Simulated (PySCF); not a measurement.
# TiW (triplet): the SCF solver's settings

The same problem is solved with other solver options, one edit a run.

Program: PySCF 2.14.0. Level of theory: each script names its method and basis. These are calculated values, not measurements.

10 further runs of the same task are left out: 9 that didn't finish, 1 set aside as unsound or not needed.

**1. The starting structure**

TiW (triplet): 2 atoms, charge 0, spin multiplicity 3.

Bond lengths: Ti1–W2 2.932 Å.

**2. The base run**

Contents of input.py:

```python
from pyscf import gto, scf, mp

mol = gto.M(
    atom='Ti 0 0 0; W 0 0 2.932',
    basis='def2-svp',
    ecp={'W': 'def2-svp'},
    charge=0,
    spin=2,
    verbose=4,
)
mf = scf.UHF(mol)
mf.level_shift = 0.3
mf.kernel()
mp.MP2(mf, frozen=5).kernel()
mf.dip_moment()
print('orbital energies (hartree):', [e[max(0, n-3):n+3].round(4) for e, n in zip(mf.mo_energy, mol.nelec)])
```

Command:

```bash
$ python input.py
```

Log, cut to the lines that bear on the results:

```text
PySCF version 2.14.0

[INPUT] verbose = 4
[INPUT] num. atoms = 2
[INPUT] num. electrons = 36
[INPUT] charge = 0
[INPUT] spin (= nelec alpha-beta = 2S) = 2
[INPUT] symmetry False subgroup None
[INPUT] Mole.unit = angstrom
[INPUT] Symbol           X                Y                Z      unit          X                Y                Z       unit  Magmom
[INPUT]  1 Ti     0.000000000000   0.000000000000   0.000000000000 AA    0.000000000000   0.000000000000   0.000000000000 Bohr   0.0
[INPUT]  2 W      0.000000000000   0.000000000000   2.932000000000 AA    0.000000000000   0.000000000000   5.540676997225 Bohr   0.0

nuclear repulsion = 55.5888748169714
number of shells = 23
number of NR pGTOs = 130
number of NR cGTOs = 63
basis = def2-svp
ecp = {'W': 'def2-svp'}

******** <class 'pyscf.scf.uhf.UHF'> ********
method = UHF
initial guess = minao
damping factor = 0
level_shift factor = 0.3
DIIS = <class 'pyscf.scf.diis.CDIIS'>
diis_start_cycle = 1
diis_space = 8
diis_damp = 0
SCF conv_tol = 1e-09
SCF conv_tol_grad = None
SCF max_cycles = 50
direct_scf = True
direct_scf_tol = 1e-13
number electrons alpha = 19  beta = 17
Set gradient conv threshold to 3.16228e-05
init E= -901.425483193819
[... the frontier-level lines of each cycle are left out ...]

cycle= 1 E= -912.646305887248  delta_E= -11.2  |g|= 1.13  |ddm|= 5.16

cycle= 2 E= -900.298675942345  delta_E= 12.3  |g|= 3.48  |ddm|= 3.61
cycle= 3 E= -903.313486916123  delta_E= -3.01  |g|= 3.24  |ddm|= 0.913
cycle= 4 E= -903.82250630806  delta_E= -0.509  |g|= 3.22  |ddm|=  0.2
cycle= 5 E= -903.969849020239  delta_E= -0.147  |g|= 3.24  |ddm|= 0.0784
cycle= 6 E= -904.422342237862  delta_E= -0.452  |g|= 3.23  |ddm|= 0.132
cycle= 7 E= -906.717637005622  delta_E= -2.3  |g|= 3.19  |ddm|= 0.527
cycle= 8 E= -908.37291113314  delta_E= -1.66  |g|= 3.07  |ddm|= 0.357
cycle= 9 E= -910.845305183521  delta_E= -2.47  |g|= 2.41  |ddm|= 0.591
cycle= 10 E= -909.957052885206  delta_E= 0.888  |g|= 2.02  |ddm|=  3.7
[... 24 lines of further cycles left out ...]
cycle= 35 E= -914.326602177693  delta_E= -1.21e-06  |g|= 0.000548  |ddm|= 0.00348
cycle= 36 E= -914.326602755703  delta_E= -5.78e-07  |g|= 0.000358  |ddm|= 0.00208
cycle= 37 E= -914.326603084773  delta_E= -3.29e-07  |g|= 0.000227  |ddm|= 0.00152
cycle= 38 E= -914.326603268201  delta_E= -1.83e-07  |g|= 0.000133  |ddm|= 0.00122
cycle= 39 E= -914.326603336895  delta_E= -6.87e-08  |g|= 7.98e-05  |ddm|= 0.000708
cycle= 40 E= -914.326603364644  delta_E= -2.77e-08  |g|= 5.2e-05  |ddm|= 0.000437
cycle= 41 E= -914.326603377998  delta_E= -1.34e-08  |g|= 3.39e-05  |ddm|= 0.000314
cycle= 42 E= -914.326603384296  delta_E= -6.3e-09  |g|= 2.15e-05  |ddm|= 0.00024
cycle= 43 E= -914.326603386496  delta_E= -2.2e-09  |g|= 1.37e-05  |ddm|= 0.000142
cycle= 44 E= -914.326603387388  delta_E= -8.92e-10  |g|= 8.7e-06  |ddm|= 8.51e-05
Extra cycle  E= -914.326603387725  delta_E= -3.37e-10  |g|= 6.82e-06  |ddm|= 5.09e-05
converged SCF energy = -914.326603387725  <S^2> = 5.7116373  2S+1 = 4.8832929

******** <class 'pyscf.mp.ump2.UMP2'> ********
nocc = (np.int64(14), np.int64(12)), nmo = (58, 58)
frozen orbitals 5
E(UMP2) = -914.739058706491  E_corr = -0.412455318765961
E(SCS-UMP2) = -914.69014572643  E_corr = -0.363542338705289
E_corr(same-spin) = -0.151620050554459
E_corr(oppo-spin) = -0.260835268211502
Dipole moment(X, Y, Z, Debye): -0.00002, -0.00001, -6.03681
orbital energies (hartree): [array([-0.2599, -0.2249, -0.1766,  0.0037,  0.0635,  0.0635]), array([-0.1901, -0.1284, -0.1284, -0.0163,  0.0395,  0.0997])]
```

Run time: 3.6 s. Hardware: 1 thread, shared host.

In short: E(SCF) = -914.326603 Eh, E(MP2) − E(SCF) = -0.41246 Eh, ⟨S²⟩ = 5.712, μ = 6.04 D (of the SCF density).

⟨S²⟩ = 5.71 against 2.00 for a pure state: the determinant is spin-contaminated. The bond length is a typed value, not an optimised one. No search for the lowest state was made; open d or f shells can end in a higher solution. The triplet is typed in the script; nothing here shows that it is the ground state.

**3. Point-group symmetry on**

Edit 1 changes point-group symmetry: off → on.

Edit input.py of step 2 so:

```diff
@@ -8,2 +8,3 @@
     spin=2,
+    symmetry=True,
     verbose=4,
```

Command:

```bash
$ python input.py
```

Log:

```text
[lines on the frontier levels of each cycle are left out]
[... 7 set-up lines left out, the same as in an earlier log ...]
[INPUT] symmetry True subgroup None
[... 6 set-up lines left out, the same as in an earlier log ...]
point group symmetry = Coov
symmetry origin: [0.         0.         4.27093852]
symmetry axis x: [1. 0. 0.]
symmetry axis y: [0. 1. 0.]
symmetry axis z: [0. 0. 1.]
num. orbitals of irrep A1 = 23
num. orbitals of irrep E1x = 12
num. orbitals of irrep E1y = 12
num. orbitals of irrep E2x = 6
num. orbitals of irrep E2y = 6
num. orbitals of irrep E3x = 2
num. orbitals of irrep E3y = 2
[... 6 set-up lines left out, the same as in an earlier log ...]
******** <class 'pyscf.scf.uhf_symm.SymAdaptedUHF'> ********
method = SymAdaptedUHF
[... 13 set-up lines left out, the same as in an earlier log ...]
Freeze 0 electrons in irreps []
    36 free electrons in irreps A1 E1x E1y E2x E2y E3x E3y
[... 1 set-up line left out, the same as in an earlier log ...]
init E= -901.425483193819

cycle= 1 E= -912.646305887249  delta_E= -11.2  |g|= 1.13  |ddm|= 5.16

cycle= 2 E= -900.299895196224  delta_E= 12.3  |g|= 3.48  |ddm|= 3.61

cycle= 3 E= -903.309422553446  delta_E= -3.01  |g|= 3.23  |ddm|= 0.912

cycle= 4 E= -903.814662832704  delta_E= -0.505  |g|= 3.22  |ddm|= 0.199

cycle= 5 E= -903.957644056614  delta_E= -0.143  |g|= 3.24  |ddm|= 0.0784

cycle= 6 E= -904.492891267581  delta_E= -0.535  |g|= 3.23  |ddm|= 0.155

cycle= 7 E= -906.71143371069  delta_E= -2.22  |g|= 3.19  |ddm|= 0.508

cycle= 8 E= -908.391199836417  delta_E= -1.68  |g|= 3.06  |ddm|= 0.361

cycle= 9 E= -911.133445495458  delta_E= -2.74  |g|=  2.3  |ddm|= 0.657

cycle= 10 E= -911.162757454769  delta_E= -0.0293  |g|= 1.82  |ddm|= 3.54

[... 35 lines of further cycles left out ...]
cycle= 36 E= -914.448515551073  delta_E= -1.36e-06  |g|= 0.000434  |ddm|= 0.00294
cycle= 37 E= -914.448516320184  delta_E= -7.69e-07  |g|= 0.000353  |ddm|= 0.00223
cycle= 38 E= -914.448516712345  delta_E= -3.92e-07  |g|= 0.000274  |ddm|= 0.00169
cycle= 39 E= -914.448516883113  delta_E= -1.71e-07  |g|= 0.000199  |ddm|= 0.00111
cycle= 40 E= -914.4485169562  delta_E= -7.31e-08  |g|= 0.000135  |ddm|= 0.000718
cycle= 41 E= -914.448516983394  delta_E= -2.72e-08  |g|= 8.49e-05  |ddm|= 0.000385
cycle= 42 E= -914.448516994049  delta_E= -1.07e-08  |g|= 5.2e-05  |ddm|= 0.000226
cycle= 43 E= -914.448516998205  delta_E= -4.16e-09  |g|= 3.1e-05  |ddm|= 0.000136
cycle= 44 E= -914.448516999779  delta_E= -1.57e-09  |g|= 1.94e-05  |ddm|= 9.22e-05
cycle= 45 E= -914.448517000268  delta_E= -4.89e-10  |g|= 1.18e-05  |ddm|= 4.99e-05
Extra cycle  E= -914.4485170005  delta_E= -2.32e-10  |g|= 7.82e-06  |ddm|= 4.01e-05
converged SCF energy = -914.4485170005  <S^2> = 5.7977986  2S+1 = 4.9184545

******** <class 'pyscf.mp.ump2.UMP2'> ********
nocc = (np.int64(14), np.int64(12)), nmo = (58, 58)
frozen orbitals 5
E(UMP2) = -914.841513970915  E_corr = -0.392996970414691
E(SCS-UMP2) = -914.764757692117  E_corr = -0.316240691616943
E_corr(same-spin) = -0.17925654563156
E_corr(oppo-spin) = -0.213740424783131
Dipole moment(X, Y, Z, Debye):  0.00000,  0.00000, -4.77480
orbital energies (hartree): [array([-0.2755, -0.2755, -0.261 ,  0.017 ,  0.0552,  0.0552]), array([-0.1683, -0.136 , -0.136 , -0.0067,  0.0536,  0.1022])]
```

It took 3.6 s on 1 thread, shared host.

Result: E(SCF) = -914.448517 Eh (-3.3174 eV from the base), E(MP2) − E(SCF) = -0.39300 Eh, ⟨S²⟩ = 5.798, μ = 4.77 D (of the SCF density).

⟨S²⟩ = 5.80 against 2.00 for a pure state: the determinant is spin-contaminated.

**4. Smearing width 0.001 hartree**

Edit 2 changes smearing width: none → 0.001 hartree; step after the SCF: mp2 → none.

Edit input.py of step 2 so:

```diff
@@ -1,2 +1,2 @@
-from pyscf import gto, scf, mp
+from pyscf import gto, scf
 
@@ -11,5 +11,5 @@
 mf = scf.UHF(mol)
+mf = scf.addons.smearing_(mf, sigma=0.001, method='fermi')
 mf.level_shift = 0.3
 mf.kernel()
-mp.MP2(mf, frozen=5).kernel()
 mf.dip_moment()
```

Command:

```bash
$ python input.py
```

Log:

```text
[... 20 set-up lines left out, the same as in an earlier log ...]
******** <class 'pyscf.scf.smearing.SmearingUHF'> ********
method = SmearingUHF
[... 14 set-up lines left out, the same as in an earlier log ...]
init E= -901.425483193819
    sigma = 0.001  Optimized mu = -0.201364790145  entropy = 0.260516828345
    Total E(T) = -912.412844711983  Free energy = -912.413105228811  E0 = -912.412974970397
cycle= 1 E= -912.412844711983  delta_E=  -11  |g|= 2.81  |ddm|= 5.17
    sigma = 0.001  Optimized mu = -0.365524119876  entropy = 0.0140746240936
    Total E(T) = -899.867391060241  Free energy = -899.867405134865  E0 = -899.867398097553
cycle= 2 E= -899.867391060241  delta_E= 12.5  |g|= 7.47  |ddm|= 3.68
    sigma = 0.001  Optimized mu = 0.0339147661051  entropy = -0
    Total E(T) = -903.060124186538  Free energy = -903.060124186538  E0 = -903.060124186538
cycle= 3 E= -903.060124186538  delta_E= -3.19  |g|= 8.31  |ddm|= 0.965
    sigma = 0.001  Optimized mu = 0.17952745227  entropy = -0
    Total E(T) = -903.692110751134  Free energy = -903.692110751134  E0 = -903.692110751134
cycle= 4 E= -903.692110751134  delta_E= -0.632  |g|= 7.51  |ddm|= 0.257
    sigma = 0.001  Optimized mu = 0.214931603564  entropy = 4.79735605161e-14
    Total E(T) = -904.02030241981  Free energy = -904.02030241981  E0 = -904.02030241981
cycle= 5 E= -904.02030241981  delta_E= -0.328  |g|= 7.53  |ddm|= 0.118
    sigma = 0.001  Optimized mu = -0.0128833994553  entropy = -0
    Total E(T) = -903.908824788817  Free energy = -903.908824788817  E0 = -903.908824788817
cycle= 6 E= -903.908824788817  delta_E= 0.111  |g|= 8.11  |ddm|= 0.0867
    sigma = 0.001  Optimized mu = 0.149061063509  entropy = -0
    Total E(T) = -904.475174447337  Free energy = -904.475174447337  E0 = -904.475174447337
cycle= 7 E= -904.475174447337  delta_E= -0.566  |g|= 6.96  |ddm|= 0.274
    sigma = 0.001  Optimized mu = 0.0876210293779  entropy = -0
    Total E(T) = -905.39126874062  Free energy = -905.39126874062  E0 = -905.39126874062
cycle= 8 E= -905.39126874062  delta_E= -0.916  |g|=  6.7  |ddm|= 0.255
    sigma = 0.001  Optimized mu = 0.174785800015  entropy = -0
    Total E(T) = -911.860976884153  Free energy = -911.860976884153  E0 = -911.860976884153
cycle= 9 E= -911.860976884153  delta_E= -6.47  |g|= 3.31  |ddm|= 1.45
    sigma = 0.001  Optimized mu = -0.0983684692321  entropy = -0
    Total E(T) = -911.446861993935  Free energy = -911.446861993935  E0 = -911.446861993935
cycle= 10 E= -911.446861993935  delta_E= 0.414  |g|= 4.59  |ddm|= 2.89
    sigma = 0.001  Optimized mu = 0.137495476274  entropy = -0
    Total E(T) = -913.083951292954  Free energy = -913.083951292954  E0 = -913.083951292954
[... 66 lines of further cycles left out ...]
cycle= 33 E= -914.089238347244  delta_E= -9.87e-06  |g|= 0.00452  |ddm|= 0.0108
    sigma = 0.001  Optimized mu = 0.202677240557  entropy = -0
    Total E(T) = -914.089242635471  Free energy = -914.089242635471  E0 = -914.089242635471
cycle= 34 E= -914.089242635471  delta_E= -4.29e-06  |g|= 0.00197  |ddm|= 0.00488
    sigma = 0.001  Optimized mu = 0.202711788535  entropy = -0
    Total E(T) = -914.089243886767  Free energy = -914.089243886767  E0 = -914.089243886767
cycle= 35 E= -914.089243886767  delta_E= -1.25e-06  |g|= 0.00101  |ddm|= 0.00261
    sigma = 0.001  Optimized mu = 0.202843121116  entropy = -0
    Total E(T) = -914.089244275314  Free energy = -914.089244275314  E0 = -914.089244275314
cycle= 36 E= -914.089244275314  delta_E= -3.89e-07  |g|= 0.000769  |ddm|= 0.00166
    sigma = 0.001  Optimized mu = 0.202851067236  entropy = -0
    Total E(T) = -914.089244435201  Free energy = -914.089244435201  E0 = -914.089244435201
cycle= 37 E= -914.089244435201  delta_E= -1.6e-07  |g|= 0.00044  |ddm|= 0.00109
    sigma = 0.001  Optimized mu = 0.202846214636  entropy = -0
    Total E(T) = -914.089244487695  Free energy = -914.089244487695  E0 = -914.089244487695
cycle= 38 E= -914.089244487695  delta_E= -5.25e-08  |g|= 0.000232  |ddm|= 0.000551
    sigma = 0.001  Optimized mu = 0.202845822657  entropy = -0
    Total E(T) = -914.089244503753  Free energy = -914.089244503753  E0 = -914.089244503753
cycle= 39 E= -914.089244503753  delta_E= -1.61e-08  |g|= 0.000118  |ddm|= 0.0003
    sigma = 0.001  Optimized mu = 0.202847638584  entropy = -0
    Total E(T) = -914.089244508705  Free energy = -914.089244508705  E0 = -914.089244508705
cycle= 40 E= -914.089244508705  delta_E= -4.95e-09  |g|= 6.73e-05  |ddm|= 0.00017
    sigma = 0.001  Optimized mu = 0.202851372783  entropy = -0
    Total E(T) = -914.089244510595  Free energy = -914.089244510595  E0 = -914.089244510595
cycle= 41 E= -914.089244510595  delta_E= -1.89e-09  |g|= 3.78e-05  |ddm|= 9.99e-05
    sigma = 0.001  Optimized mu = 0.202851283061  entropy = -0
    Total E(T) = -914.089244511408  Free energy = -914.089244511408  E0 = -914.089244511408
cycle= 42 E= -914.089244511408  delta_E= -8.12e-10  |g|= 2.06e-05  |ddm|= 5.71e-05
    sigma = 0.001  Optimized mu = -0.0380018967426  entropy = -0
    Total E(T) = -914.089244511564  Free energy = -914.089244511564  E0 = -914.089244511564
Extra cycle  E= -914.089244511564  delta_E= -1.56e-10  |g|= 9e-05  |ddm|= 7.13e-05
converged SCF energy = -914.089244511564  <S^2> = -7.1054274e-15  2S+1 = 1
Dipole moment(X, Y, Z, Debye):  0.00000, -0.00000, -5.32190
orbital energies (hartree): [array([-0.0936, -0.0936,  0.0026,  0.0631,  0.0631,  0.0721]), array([-0.2438, -0.2306, -0.0936, -0.0936,  0.0026,  0.0631])]
```

Wall time 3.1 s (1 thread, shared host).

Outcome: E(SCF) = -914.089245 Eh, ⟨S²⟩ = 0.000, μ = 5.32 D.

Smearing with one chemical potential does not keep the typed spin. The energy is that at the smeared occupations, without the entropy term. Both spins end with the same levels: the smearing has lost the typed open shell.

**5. All runs together**

| run | E(SCF) (hartree) | from base (eV) | cycles | gap, α spin (eV) | SCF dipole (D) | after the SCF |
| --- | --- | --- | --- | --- | --- | --- |
| base | -914.326603 | 0 | 44 | 4.91 | 6.04 | MP2 correlation -11.223 eV, core frozen |
| point-group symmetry on | -914.448517 | -3.3174 | 45 | 7.56 | 4.77 | MP2 correlation -10.694 eV, core frozen |
| smearing width 0.001 hartree | -914.089245 | not comparable | 42 | n/a | 5.32 | n/a |

Wall time on 1 thread, shared host, start-up included: base 3.6 s; point-group symmetry on 3.6 s; smearing width 0.001 hartree 3.1 s.

Distance from each run's final energy (log10 hartree) by cycle:

| run | cycle 1 | cycle 2 | cycle 3 | cycle 5 | cycle 8 | cycle 12 |
| --- | --- | --- | --- | --- | --- | --- |
| base | 0.2 | 1.1 | 1.0 | 1.0 | 0.8 | 0.1 |
| point-group symmetry on | 0.3 | 1.2 | 1.0 | 1.0 | 0.8 | -0.1 |
| smearing width 0.001 hartree | 0.2 | 1.2 | 1.0 | 1.0 | 0.9 | -0.7 |

With point-group symmetry on the SCF ends in another solution, 3.32 eV lower: the path to self-consistency decides the state here.
